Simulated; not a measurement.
# 10 OCS in a periodic box: molecular dynamics, part 3 of 3

The plan is to see how the packed molecules move, order and perhaps react. The start is relaxed first. Runs: 100 steps of 1 fs under a Langevin thermostat at 500 K; 140 steps of 1.5 fs under a Nosé-Hoover thermostat at 500 K. The molecules were packed at random to 1.202 g/cm³.

DFT PBE+D3(BJ), plane waves, PAW, scalar-relativistic, no spin polarisation. The steps go on from the part before.

**11. Frames from the trajectory**

Positions (Å) and forces (eV/Å):

```xyz
30
Lattice="9.398 0.000 0.000 0.000 9.398 0.000 0.000 0.000 9.398" Properties=species:S:1:pos:R:3:forces:R:3 pbc="T T T" time_fs=70.5 T=463 dE=0.2964
O     7.140    7.287    6.002   -1.046    3.745   -2.332
C     6.929    8.291    5.324    1.207   -4.114    2.329
S     6.805    9.507    4.368   -0.636    0.262    0.165
O     4.517    3.744    7.404   -1.165   -2.044   -1.768
C     5.075    4.462    8.089    1.176    2.755    2.308
S     5.685    5.554    9.053    0.105   -0.424   -0.275
O     2.718    7.575    1.925   -0.685    1.090   -1.221
C     3.417    7.075    2.690    1.230   -1.994    2.236
S     4.224    6.201    3.773   -0.560    1.261   -1.229
O    11.202    7.903    7.854    0.786   -0.720   -0.772
C    10.107    8.184    8.113    1.921   -0.005    0.178
S     8.809    8.734    8.683   -2.552    0.655    0.630
O     5.631    4.014    4.653    0.645    0.050   -0.253
C     6.658    3.934    5.208    0.147   -0.633    0.944
S     7.922    3.683    6.128   -0.371    0.299   -0.706
O     4.407    1.043    6.942    0.329   -0.442   -0.065
C     4.989    0.817    7.929   -0.545    0.306    0.049
S     5.668    0.612    9.325    0.127   -0.098    0.049
O     9.603    0.193    3.381    0.200    1.021   -0.606
C     9.164    1.091    2.760   -0.540   -0.201   -0.302
S     8.397    2.199    1.907    0.759   -0.655    0.697
O     1.470    4.121    7.997    0.656    0.153    2.013
C     1.879    4.067    9.116   -0.794   -0.326   -1.883
S     2.393    3.877   10.582    0.055    0.148   -0.111
O     1.361    1.268    6.243   -0.252   -0.797    0.277
C     1.934    2.036    5.590    0.067    1.096   -0.172
S     2.618    3.220    4.819   -0.065   -0.312   -0.228
O     0.998    6.784    4.835   -0.939    0.093   -0.498
C     0.322    6.583    3.892    1.325   -0.218    0.717
S    -0.363    6.201    2.543   -0.584    0.048   -0.172
30
Lattice="9.398 0.000 0.000 0.000 9.398 0.000 0.000 0.000 9.398" Properties=species:S:1:pos:R:3:forces:R:3 pbc="T T T" time_fs=139.5 T=660 dE=0.4371
O     7.548    7.133    5.902   -2.145    2.907   -1.197
C     6.953    8.072    5.408    2.332   -2.861    0.940
S     6.326    9.254    4.608   -0.167    0.157    0.341
O     4.723    3.686    7.283    0.956    1.177    1.171
C     5.091    4.590    7.967   -1.389   -1.370   -1.528
S     5.356    5.872    8.800    0.466    0.340    0.396
O     2.611    7.900    2.063    1.384   -0.198    0.714
C     3.401    7.392    2.790   -1.776    0.035   -0.703
S     4.236    6.536    3.795    0.200    0.185   -0.178
O    11.158    7.761    7.814   -2.764    0.521    0.039
C    10.062    8.189    8.046    2.427    0.175    0.657
S     8.805    8.970    8.624    0.411   -0.748   -0.658
O     6.416    4.627    4.167   -1.336    0.995   -2.154
C     7.147    4.266    4.971    0.034   -0.677    0.935
S     7.945    3.662    6.129    1.420   -0.603    1.241
O     3.948    0.767    7.293    0.106   -0.270   -0.290
C     4.688    0.774    8.190   -0.602    0.268   -0.076
S     5.580    0.867    9.463    0.464   -0.109    0.433
O     9.683    0.247    3.766    1.072   -1.002    1.082
C     9.206    1.020    3.061   -0.752   -0.017   -0.541
S     8.406    1.917    2.087   -0.339    0.984   -0.655
O     1.558    3.821    8.015    0.435    0.434    1.391
C     1.926    3.961    9.132   -0.505   -0.506   -1.349
S     2.389    4.048   10.624    0.094    0.074   -0.074
O     1.174    1.583    6.258    1.455    0.215   -1.340
C     1.956    1.987    5.464   -1.053    0.508    0.836
S     2.892    2.749    4.434   -0.351   -0.704    0.528
O     0.980    6.461    4.797   -1.192    0.119   -1.164
C     0.346    6.279    3.805    3.479    0.836    5.237
S    -0.268    5.891    2.510   -2.365   -0.864   -4.033
30
Lattice="9.398 0.000 0.000 0.000 9.398 0.000 0.000 0.000 9.398" Properties=species:S:1:pos:R:3:forces:R:3 pbc="T T T" time_fs=210.0 T=424 dE=0.8211
O     7.772    7.218    5.681    4.218   -4.258    1.343
C     6.955    7.954    5.513   -4.790    5.220   -1.831
S     5.891    9.074    5.094    0.768   -0.650    0.725
O     4.897    3.873    7.261    0.678    1.761    1.609
C     5.072    4.876    7.897   -1.069   -2.192   -2.186
S     5.096    6.283    8.546    0.376    0.469    0.556
O     2.517    8.483    2.055    1.425   -0.496    0.317
C     3.272    7.816    2.688   -2.796    1.566   -1.522
S     3.997    6.868    3.636    1.259   -1.307    0.880
O    11.060    7.559    7.830   -0.070   -0.531   -0.389
C    10.096    8.164    8.044   -2.129    2.510    1.613
S     8.874    9.171    8.557    2.117   -2.095   -1.209
O     7.100    4.636    3.893   -0.730    0.134   -0.220
C     7.541    4.197    4.881   -1.244    0.836   -2.209
S     8.136    3.589    6.120    1.233   -1.253    2.752
O     3.593    0.224    7.760   -0.340   -0.212   -0.498
C     4.376    0.587    8.535    0.274    0.412    0.475
S     5.392    1.119    9.602    0.120   -0.101    0.061
O     9.831    0.075    3.860    1.126   -1.558    1.494
C     9.239    0.813    3.214   -0.226   -0.031   -0.335
S     8.443    1.749    2.308   -1.083    1.480   -1.193
O     1.520    3.699    8.117   -1.644   -0.488   -3.870
C     1.933    3.877    9.150    1.823    0.630    4.304
S     2.517    4.107   10.598   -0.015   -0.104   -0.376
O     1.220    1.968    6.106    0.771   -0.720   -0.403
C     2.073    1.966    5.301   -0.338    0.989   -0.164
S     3.110    2.223    4.134   -0.124   -0.424    0.533
O     0.947    6.097    4.832    0.540    0.443    1.067
C     0.451    6.039    3.788   -0.409   -0.710   -1.192
S    -0.203    5.750    2.394    0.281    0.678   -0.134
```

On run 2: Against a set 500 K the second half averages 568 K, going from 553 to 424 K over that half. The conserved energy strays from its start by at most 0.57 meV/atom, 0.9 % of the mean kinetic energy, which is good for a step of 1.5 fs. Over the second half O atoms stand 1.1 Å (root mean square) from where they began, and the farthest move is 2.5 Å.

**12. Results**

What follows sums up all 3 parts.

```
                                     quantity                                    value
                      relaxation of the start                 13 moves, 2.161 eV lower
                                run 1: length                        100 steps of 1 fs
      run 1: temperature, first and last step                            483 and 375 K
              run 1: temperature, second half            mean 438 K, from 349 to 516 K
         run 1: potential energy, second half  +31 meV/atom from this run's first step
 run 1: mean square displacement, second half             O 0.148, S 0.086, C 0.076 Å²
                                run 2: length                      140 steps of 1.5 fs
      run 2: temperature, first and last step                            500 and 424 K
              run 2: temperature, second half            mean 568 K, from 402 to 692 K
         run 2: potential energy, second half  +19 meV/atom from this run's first step
run 2: largest change of the conserved energy                            0.57 meV/atom
 run 2: mean square displacement, second half               O 1.2, S 0.611, C 0.470 Å²
```

In words: Mean temperatures of the second halves: 438 K, 568 K. In the last run: over the second half O atoms stand 1.1 Å (root mean square) from where they began, and the farthest move is 2.5 Å. A run of 210 fs with 30 atoms shows the motion but fixes no equilibrium value.

Wall-clock times with 30 atoms in the input: PBE-D3(BJ) relaxation, 91 s; PBE-D3(BJ) dynamics run (2 runs), 11 to 14 min each. They ran on one thread of Arm Neoverse V1. Launch command: `dft run input.yaml --threads 1 --pin off --max-ram 3072MiB --backend cpu --events-out ev --progress --plain --runs-dir out`. Each time covers all that its run computed. The hosts were shared with other jobs. The program was a development build.
